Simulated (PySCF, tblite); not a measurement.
# C₂H₁₂As₂Si₂: geometry, infrared bands and NMR shifts

Wanted: the infrared bands and NMR shifts of C₂H₁₂As₂Si₂ (`[SiH3][C@H]([AsH2])[SiH2]C[AsH2]`), by calculation.

Programs: tblite 0.8.0 and PySCF 2.14.0, with density-fitted response routines of our own. Each step states its level of theory. These are calculated values for one molecule in the gas phase, unless marked as measured. Atoms are numbered from 0 throughout.

### 1 Starting geometry

18 atoms, charge 0, multiplicity 1; geometry from: force field or distance geometry start.

Bonds of the start (Å): Si0–C1 1.86, C1–As2 1.97, C1–Si3 1.86, Si3–C4 1.88, C4–As5 1.97, Si0–H6 1.46, Si0–H7 1.46, Si0–H8 1.46, C1–H9 1.13, As2–H10 1.55, As2–H11 1.54, Si3–H12 1.46, Si3–H13 1.47, C4–H14 1.11, C4–H15 1.10, As5–H16 1.56, As5–H17 1.56.

### 2 Geometry optimisation with GFN2-xTB

The job: settings as JSON, then the geometry in Å.

```
{"job": {"kind": "relax", "xc": "GFN2-xTB", "basis": "xTB"}, "charge": 0, "multiplicity": 1}
Si     1.189600     1.614300    -0.711900
C      0.968200     0.107900     0.353900
As     2.653300    -0.862700     0.662900
Si    -0.278700    -1.078400    -0.339500
C     -1.803900    -0.954400     0.760700
As    -3.133200     0.183000    -0.142600
H      2.239300     1.396100    -1.702500
H     -0.077500     1.845700    -1.405300
H      1.530800     2.734700     0.162800
H      0.602900     0.469800     1.360800
H      2.790300    -2.146900    -0.197900
H      3.898400     0.047600     0.660400
H     -0.597900    -0.632400    -1.693100
H      0.235800    -2.458200    -0.314600
H     -1.552400    -0.445600     1.708900
H     -2.175500    -1.960800     0.997800
H     -4.028900     0.907200     0.906700
H     -2.469200     1.239300    -1.079200
```

Run with:

```bash
> OMP_NUM_THREADS=1 python probes_run.py task.json out
```

One launch serves the whole session: the jobs run in the order shown.

Standard output:

```text
step      E/eV     max force
  0    -502.52330    3.871
  1    -503.02105    3.161
  2    -503.94925    1.273
  3    -504.10590    1.171
  4    -504.30927    1.061
  5    -504.47085    0.958
  6    -504.53206    0.720
  7    -504.55890    0.383
  8    -504.57535    0.316
  9    -504.58967    0.356
 10    -504.60335    0.291
 11    -504.61191    0.225
 12    -504.62161    0.227
 13    -504.63202    0.282
 14    -504.64217    0.252
 15    -504.64948    0.168
 16    -504.65457    0.162
 17    -504.65924    0.195
 18    -504.66488    0.219
 19    -504.67094    0.194
 20    -504.67633    0.179
 21    -504.68105    0.197
 22    -504.68609    0.233
 23    -504.69152    0.227
 24    -504.69698    0.186
 25    -504.70186    0.140
 26    -504.70592    0.178
 27    -504.70987    0.159
 28    -504.71430    0.172
 29    -504.71889    0.233
 30    -504.72302    0.209
 31    -504.72609    0.117
 32    -504.72831    0.158
 33    -504.73074    0.185
 34    -504.73400    0.176
 35    -504.73777    0.175
 36    -504.74136    0.136
 37    -504.74434    0.132
 38    -504.74696    0.165
 39    -504.75000    0.156
 40    -504.75357    0.197
 41    -504.75689    0.165
 42    -504.75947    0.104
 43    -504.76168    0.108
 44    -504.76406    0.157
 45    -504.76700    0.210
 46    -504.77068    0.225
 47    -504.77435    0.166
 48    -504.77687    0.159
 49    -504.77944    0.091
 50    -504.78127    0.089
 51    -504.78281    0.117
 52    -504.78519    0.161
 53    -504.78772    0.141
 54    -504.79039    0.160
 55    -504.79267    0.151
 56    -504.79453    0.095
 57    -504.79617    0.090
 58    -504.79789    0.090
 59    -504.79978    0.099
 60    -504.80158    0.108
 61    -504.80319    0.106
 62    -504.80180    0.212
 63    -504.80605    0.092
 64    -504.80756    0.088
 65    -504.81257    0.090
 66    -504.81401    0.095
 67    -504.81648    0.119
 68    -504.81884    0.157
 69    -504.82181    0.148
 70    -504.82380    0.094
 71    -504.82496    0.086
 72    -504.82589    0.066
 73    -504.82693    0.094
 74    -504.82816    0.100
 75    -504.82969    0.080
 76    -504.83066    0.054
 77    -504.83112    0.047
 78    -504.83153    0.052
 79    -504.83218    0.061
 80    -504.83322    0.101
 81    -504.83450    0.107
 82    -504.83559    0.085
 83    -504.83639    0.084
 84    -504.83717    0.069
 85    -504.83801    0.083
 86    -504.83895    0.096
 87    -504.84005    0.100
 88    -504.84136    0.121
 89    -504.84277    0.179
 90    -504.84406    0.106
 91    -504.84547    0.082
 92    -504.84684    0.073
 93    -504.84759    0.074
 94    -504.84863    0.065
 95    -504.84974    0.095
 96    -504.85129    0.118
 97    -504.85310    0.114
 98    -504.85460    0.067
 99    -504.85527    0.075
100    -504.85585    0.049
101    -504.85632    0.041
102    -504.85726    0.056
103    -504.85800    0.059
104    -504.85881    0.055
105    -504.85927    0.054
106    -504.85973    0.051
107    -504.86032    0.067
108    -504.86124    0.093
109    -504.86241    0.096
110    -504.86355    0.058
111    -504.86436    0.055
112    -504.86495    0.070
113    -504.86556    0.079
114    -504.86623    0.074
115    -504.86687    0.044
116    -504.86741    0.038
117    -504.86776    0.039
118    -504.86827    0.043
119    -504.86873    0.044
120    -504.86894    0.031
121    -504.86903    0.021
122    -504.86912    0.026
123    -504.86922    0.020
124    -504.86930    0.021
125    -504.86936    0.019
126    -504.86941    0.016
127    -504.86947    0.019
128    -504.86956    0.025
129    -504.86968    0.034
130    -504.86984    0.034
131    -504.86999    0.029
132    -504.87012    0.032
133    -504.87024    0.026
134    -504.87041    0.040
135    -504.87069    0.051
136    -504.87111    0.058
137    -504.87155    0.041
138    -504.87185    0.028
139    -504.87201    0.028
140    -504.87213    0.030
141    -504.87229    0.033
142    -504.87247    0.031
143    -504.87267    0.040
144    -504.87291    0.050
145    -504.87331    0.060
146    -504.87407    0.075
147    -504.87468    0.061
148    -504.87520    0.047
149    -504.87554    0.054
150    -504.87583    0.047
151    -504.87619    0.051
152    -504.87667    0.056
153    -504.87738    0.077
154    -504.87789    0.081
155    -504.87854    0.062
156    -504.87899    0.048
157    -504.87932    0.042
158    -504.87966    0.052
159    -504.88010    0.058
160    -504.88054    0.048
161    -504.88086    0.034
162    -504.88107    0.035
163    -504.88127    0.031
164    -504.88144    0.027
165    -504.88155    0.025
166    -504.88163    0.019
167    -504.88170    0.020
168    -504.88180    0.028
169    -504.88191    0.034
170    -504.88204    0.030
171    -504.88214    0.022
172    -504.88223    0.020
173    -504.88230    0.021
174    -504.88237    0.026
175    -504.88246    0.035
176    -504.88257    0.033
177    -504.88265    0.018
178    -504.88269    0.013
179    -504.88272    0.011
180    -504.88274    0.014
181    -504.88276    0.015
182    -504.88278    0.012
183    -504.88280    0.009
```

Hardware: 1 thread of Arm Neoverse N1, shared host.

Along the way: (not every step is listed)

```
step  energy from step 0 (eV)  largest force (eV/Å)
   0                   0.0000                3.8714
   1                  -0.4977                3.1605
   2                  -1.4260                1.2727
   3                  -1.5826                1.1705
   4                  -1.7860                1.0608
   5                  -1.9475                0.9585
   6                  -2.0088                0.7198
   7                  -2.0356                0.3834
   8                  -2.0521                0.3164
  25                  -2.1786                0.1405
  42                  -2.2362                0.1043
  59                  -2.2765                0.0994
  76                  -2.3074                0.0537
  93                  -2.3243                0.0740
 110                  -2.3402                0.0584
 127                  -2.3462                0.0193
 144                  -2.3496                0.0504
 161                  -2.3576                0.0341
 178                  -2.3594                0.0132
 179                  -2.3594                0.0109
 180                  -2.3594                0.0142
 181                  -2.3595                0.0154
 182                  -2.3595                0.0124
 183                  -2.3595                0.0086
```

Distances of close pairs at the start and the end, largest changes first:

```
   bond  before (Å)  after (Å)  change (Å)
As5–H17       1.560      1.505      -0.056
 C1–Si3       1.855      1.905      +0.049
As2–H10       1.552      1.504      -0.048
As5–H16       1.558      1.514      -0.044
 Si0–C1       1.859      1.901      +0.043
  C1–H9       1.131      1.097      -0.033
As2–H11       1.542      1.513      -0.029
 C1–As2       1.969      1.988      +0.019
```

The final coordinates are the input of the step that follows.

### 3 Harmonic vibrations with GFN2-xTB

The job: settings as JSON, then the geometry in Å.

```
{"job": {"kind": "ir", "xc": "GFN2-xTB", "basis": "xTB"}, "charge": 0, "multiplicity": 1}
Si     1.175877     1.459693    -0.924408
C      0.944164     0.092910     0.376704
As     2.669811    -0.740692     0.905440
Si    -0.226223    -1.315411    -0.147237
C     -2.014659    -0.966392     0.391954
As    -2.697092     0.794051    -0.194694
H      1.918792     0.905283    -2.063003
H     -0.127808     1.970631    -1.381625
H      1.954992     2.552420    -0.322041
H      0.535986     0.549372     1.287058
H      3.009307    -1.214396    -0.481032
H      3.531088     0.480749     0.669913
H     -0.168893    -1.491265    -1.611143
H      0.183178    -2.591355     0.486815
H     -2.113380    -1.056518     1.473994
H     -2.653636    -1.730402    -0.055704
H     -3.926908     0.736529     0.686373
H     -2.003357     1.571109     0.890980
```

Standard output:

```text
mode    cm-1     km/mol
  1      30.4      0.69
  2      61.6      0.65
  3      87.9      0.14
  4     104.8      0.20
  5     126.3      0.15
  6     153.3      0.09
  7     163.1      0.05
  8     192.5      1.51
  9     206.8      0.04
 10     220.7      0.62
 11     432.5     30.28
 12     458.6      2.22
 13     514.6     15.43
 14     533.9     64.66
 15     562.0     37.84
 16     592.3     87.90
 17     629.1      2.57
 18     685.8     21.14
 19     706.7    176.83
 20     717.8    109.55
 21     742.7     92.43
 22     757.7     59.86
 23     767.2     78.46
 24     775.9    160.96
 25     777.8    363.90
 26     784.7    210.16
 27     806.1    461.73
 28     817.9    114.90
 29     867.7    134.01
 30    1011.1    166.41
 31    1022.3     50.78
 32    1025.1    111.02
 33    1070.5     85.43
 34    1082.2     48.80
 35    1109.8     23.50
 36    1434.6      5.64
 37    1845.8    583.93
 38    1847.6   1159.59
 39    1907.2    278.88
 40    1912.0   1010.39
 41    2103.3    377.54
 42    2161.5    238.02
 43    2164.0    387.09
 44    2192.9    368.17
 45    2217.0    363.87
 46    2868.4     57.64
 47    2941.6     55.11
 48    2955.7     21.47
```

Hardware: 1 thread of Arm Neoverse N1, shared host.

Which atoms move in the most intense modes:

```
cm⁻¹  km/mol                        atoms
 778   363.9  H12 27 %, H13 27 %, H8 22 %
 806   461.7   H17 22 %, H7 11 %, C4 10 %
1846   583.9                     H11 96 %
1848  1159.6                     H16 95 %
1912  1010.4           H10 65 %, H17 32 %
2103   377.5                     H13 95 %
2164   387.1            H7 62 %, H12 33 %
2193   368.2                      H8 95 %
```

### 4 NMR shieldings: PBE0/pcSseg-1

Same as in step 3 but for these lines:

```diff
@@ -1,2 +1,2 @@
-{"job": {"kind": "ir", "xc": "GFN2-xTB", "basis": "xTB"}, "charge": 0, "multiplicity": 1}
+{"job": {"kind": "nmr", "xc": "PBE0", "basis": "pcSseg-1"}, "charge": 0, "multiplicity": 1}
 Si     1.175877     1.459693    -0.924408
```

Level: GIAO PBE0/pcSseg-1 NMR shielding, non-relativistic, gas phase.

Standard output:

```text
coarse grid: 67512 points
cycle   1  E = -5132.6910443351  dE = -1.557e+00  |g| = 1.020e+00  |ddm| = 3.962e+00
cycle   2  E = -5132.6622319190  dE =  2.881e-02  |g| = 8.410e-01  |ddm| = 8.725e-01
cycle   3  E = -5132.7422509679  dE = -8.002e-02  |g| = 2.202e-01  |ddm| = 7.566e-01
cycle   4  E = -5132.7542141644  dE = -1.196e-02  |g| = 5.869e-02  |ddm| = 2.762e-01
cycle   5  E = -5132.7549756584  dE = -7.615e-04  |g| = 9.619e-03  |ddm| = 6.291e-02
cycle   6  E = -5132.7549968056  dE = -2.115e-05  |g| = 3.126e-03  |ddm| = 1.373e-02
cycle   7  E = -5132.7549992480  dE = -2.442e-06  |g| = 9.802e-04  |ddm| = 3.520e-03
final grid: 136880 points
cycle   8  E = -5132.7550330100  dE =  9.119e-08  |g| = 1.323e-03  |ddm| = 3.199e-03
cycle   9  E = -5132.7550325769  dE =  4.330e-07  |g| = 1.897e-03  |ddm| = 3.039e-03
cycle  10  E = -5132.7550334071  dE = -8.301e-07  |g| = 1.621e-04  |ddm| = 1.746e-03
cycle  11  E = -5132.7550334133  dE = -6.262e-09  |g| = 2.029e-05  |ddm| = 1.925e-04
cycle  12  E = -5132.7550334134  dE = -1.000e-10  |g| = 5.230e-06  |ddm| = 3.069e-05
converged SCF energy = -5132.7550334134

GIAO shielding tensors (ppm)
atom      isotropic    diamagn.    paramagn.     s11        s22        s33       span
  0 Si     403.669     880.451    -476.782    368.882    372.907    469.218    100.336
  1 C      202.726     259.884     -57.157    186.498    207.417    214.264     27.767
  2 As    1651.192    2873.666   -1222.474   1453.665   1576.192   1923.719    470.053
  3 Si     381.187     880.414    -499.227    339.087    372.169    432.306     93.218
  4 C      189.230     254.046     -64.816    173.526    189.438    204.727     31.201
  5 As    1729.662    2874.682   -1145.020   1586.902   1704.286   1897.799    310.896
  6 H       27.732      30.068      -2.335     24.358     26.073     32.766      8.408
  7 H       26.761      29.352      -2.591     20.586     28.111     31.586     10.999
  8 H       27.458      29.801      -2.343     23.649     25.268     33.456      9.808
  9 H       32.140      34.488      -2.348     25.353     30.829     40.239     14.886
 10 H       28.657      29.364      -0.708     21.634     25.641     38.696     17.062
 11 H       28.279      28.936      -0.657     20.363     25.049     39.425     19.062
 12 H       27.489      30.069      -2.580     23.911     26.342     32.215      8.304
 13 H       27.094      29.550      -2.456     21.959     27.514     31.809      9.850
 14 H       30.112      31.447      -1.335     23.779     28.461     38.096     14.317
 15 H       31.417      29.901       1.516     24.710     29.074     40.468     15.758
 16 H       28.155      28.642      -0.488     20.497     23.353     40.614     20.117
 17 H       28.699      30.482      -1.783     21.093     26.762     38.241     17.148
```

Wall time 98 s (1 thread of Arm Neoverse N1, shared host); peak memory 1 GiB.

The references, computed at this level on geometries of the same kind, shield at (ppm): 1H TMS 31.72, 13C TMS 186.9, 29Si TMS 349.2, 75As AsH3 1989. Their shielding less the atom's gives the shift. The references are single molecules in the gas phase. Shifts against hydride references such as AlH4− lie on their own scale. Atoms listed in one row are averaged.

```
     atoms                                  environment  σ (ppm)  δ (ppm)
        C4                  sp3 CH2 bonded to As and Si    189.2     -2.3
        C1                 sp3 CH bonded to As and 2 Si    202.7    -15.8
       H13          hydrogen on a silicon bonded to 2 C    27.09     4.62
H6, H7, H8            hydrogen on a silicon bonded to C    27.32     4.40
       H12          hydrogen on a silicon bonded to 2 C    27.49     4.23
  H16, H17           hydrogen on an arsenic bonded to C    28.43     3.29
  H10, H11           hydrogen on an arsenic bonded to C    28.47     3.25
       H14   hydrogen on an sp3 CH2 bonded to As and Si    30.11     1.61
       H15   hydrogen on an sp3 CH2 bonded to As and Si    31.42     0.30
        H9  hydrogen on an sp3 CH bonded to As and 2 Si    32.14    -0.42
       Si3                   silicon bonded to 2 C, 2 H    381.2    -32.0
       Si0                     silicon bonded to C, 3 H    403.7    -54.5
       As2                     arsenic bonded to C, 2 H     1651      338
       As5                     arsenic bonded to C, 2 H     1730      259
```

The run also stored atomic charges by several schemes (e):

```
atoms  Mulliken    IAO  Hirshfeld  ESP fit
  Si0      0.51   0.60       0.28     0.39
   C1     -0.98  -0.83      -0.25    -0.28
  As2      0.03   0.25       0.15    -0.17
  Si3      0.73   0.75       0.31     0.33
   C4     -0.68  -0.72      -0.21    -0.39
  As5     -0.03   0.23       0.14    -0.12
```

Mayer bond orders: Si0–C1 0.86, C1–As2 0.98, C1–Si3 0.83, Si3–C4 0.88, C4–As5 1.02.

The fields below are evaluated on a grid from the run's orbitals.

Frontier orbitals at PBE0/pcSseg-1, with the share of their density that lies nearest to each atom:

```
orbital  energy (eV)                                   lies on
   HOMO        -7.31                As2 41 %; As5 16 %; C1 9 %
   LUMO        -0.21  As2 18 %; H7, H16 about 8 % each; C1 8 %
```

ELF in a plane through or near 5 of the atoms.

Values, 10 rows by 14 columns:
```
0.00 0.00 0.00 0.00 0.00 0.00 0.00 0.00 0.00 0.00 0.00 0.00 0.00 0.00
0.00 0.00 0.00 0.00 0.01 0.00 0.01 0.01 0.00 0.00 0.00 0.00 0.00 0.00
0.00 0.00 0.00 0.07 0.63 0.26 0.76 0.79 0.03 0.35 0.22 0.02 0.00 0.00
0.00 0.00 0.00 0.08 0.61 0.25 0.87 0.88 0.39 0.39 0.46 0.44 0.13 0.00
0.00 0.00 0.00 0.02 0.37 0.13 0.46 0.06 0.30 0.33 0.20 0.74 0.31 0.00
0.00 0.00 0.01 0.08 0.09 0.25 0.69 0.33 0.74 0.66 0.38 0.02 0.00 0.00
0.00 0.00 0.04 0.98 1.00 0.11 0.27 0.69 0.62 0.77 0.99 0.13 0.00 0.00
0.00 0.00 0.01 0.77 0.89 0.04 0.75 0.99 0.40 0.05 0.38 0.00 0.00 0.00
0.00 0.00 0.00 0.00 0.00 0.00 0.56 0.97 0.35 0.00 0.00 0.00 0.00 0.00
0.00 0.00 0.00 0.00 0.00 0.00 0.00 0.00 0.00 0.00 0.00 0.00 0.00 0.00
```
The map spans 12.9 Å across and 10.5 Å up, centred on the molecule. Atoms in the plane (x, y in Å): Si0 (-1.5, 1.4), Si3 (0.4, -1.2), As5 (2.5, 1.2), H10 (-2.9, -1.5), H15 (2.8, -1.3).

log10 of the density (e/Å³) in the same plane.

Ten even steps from ' ' (-4.0) to '@' (2.2):
```
                                                        
                                                        
              ....::::::::::..............              
            ..::::::::::----::::::::::::::....          
          ..::----============--------------::....      
          ..--====++++++++++++======++++====--::::..    
        ..::--==++++##****++++====++******++==--::..    
        ..::--==++**@@@@++++====++**##@@##++++==--::    
        ..::--====++****++++====++++##%%**++====--::    
      ....::----==++++++++++======++****++++==--::..    
      ..::----======++++++++++++++******++==--::..      
      ..::--==++++++==++++**####**********==--::..      
      ..::--++****++====++**@@%%**********==--..        
      ..::--==++**++====++++**++++++++++++==::..        
        ..::--======----==++**++====------::..          
          ..::------::--==++++++==--::::....            
            ..........::----==----::..                  
                    ....::::::::::..                    
                        ........                        
                                                        
```
The map spans 12.9 Å across and 10.5 Å up, centred on the molecule. Atoms in the plane (x, y in Å): Si0 (-1.5, 1.4), Si3 (0.4, -1.2), As5 (2.5, 1.2), H10 (-2.9, -1.5), H15 (2.8, -1.3).

On the surface of density 0.002 e/bohr³ the electrostatic potential runs from -0.65 V near As5 to 0.99 V near H9.

### 5 Summary of results

```
                                                              quantity                                                value
                             strongest single infrared mode (GFN2-xTB)                               1848 cm⁻¹, 1160 km/mol
                                          zero-point energy (GFN2-xTB)                                        70.3 kcal/mol
                                13C shifts against TMS (PBE0/pcSseg-1)                                      -2.3, -15.8 ppm
1H shifts against TMS (PBE0/pcSseg-1, means over atoms taken as alike)  4.62, 4.40, 4.23, 3.29, 3.25, 1.61, 0.30, -0.42 ppm
                               29Si shifts against TMS (PBE0/pcSseg-1)                                     -32.0, -54.5 ppm
                              75As shifts against AsH3 (PBE0/pcSseg-1)                                         338, 259 ppm
                                 surface potential, least and greatest                                   -0.65 V and 0.99 V
```

**Reading.** Over 183 steps the energy fell by 2.359 eV; of the close pairs, As5–H17 changed most, 1.560 to 1.505 Å. No mode is imaginary among the 48: a minimum at this level. GFN2-xTB is a fitted tight-binding method: band positions and strengths are rough. Its intensities can rank the bands wrongly. At PBE0/pcSseg-1: The widest tensor belongs to As2: span 470 ppm, with a paramagnetic part of -1222 ppm. Spin-orbit coupling is left out, which matters for shieldings and couplings at and beside the heavy atoms.
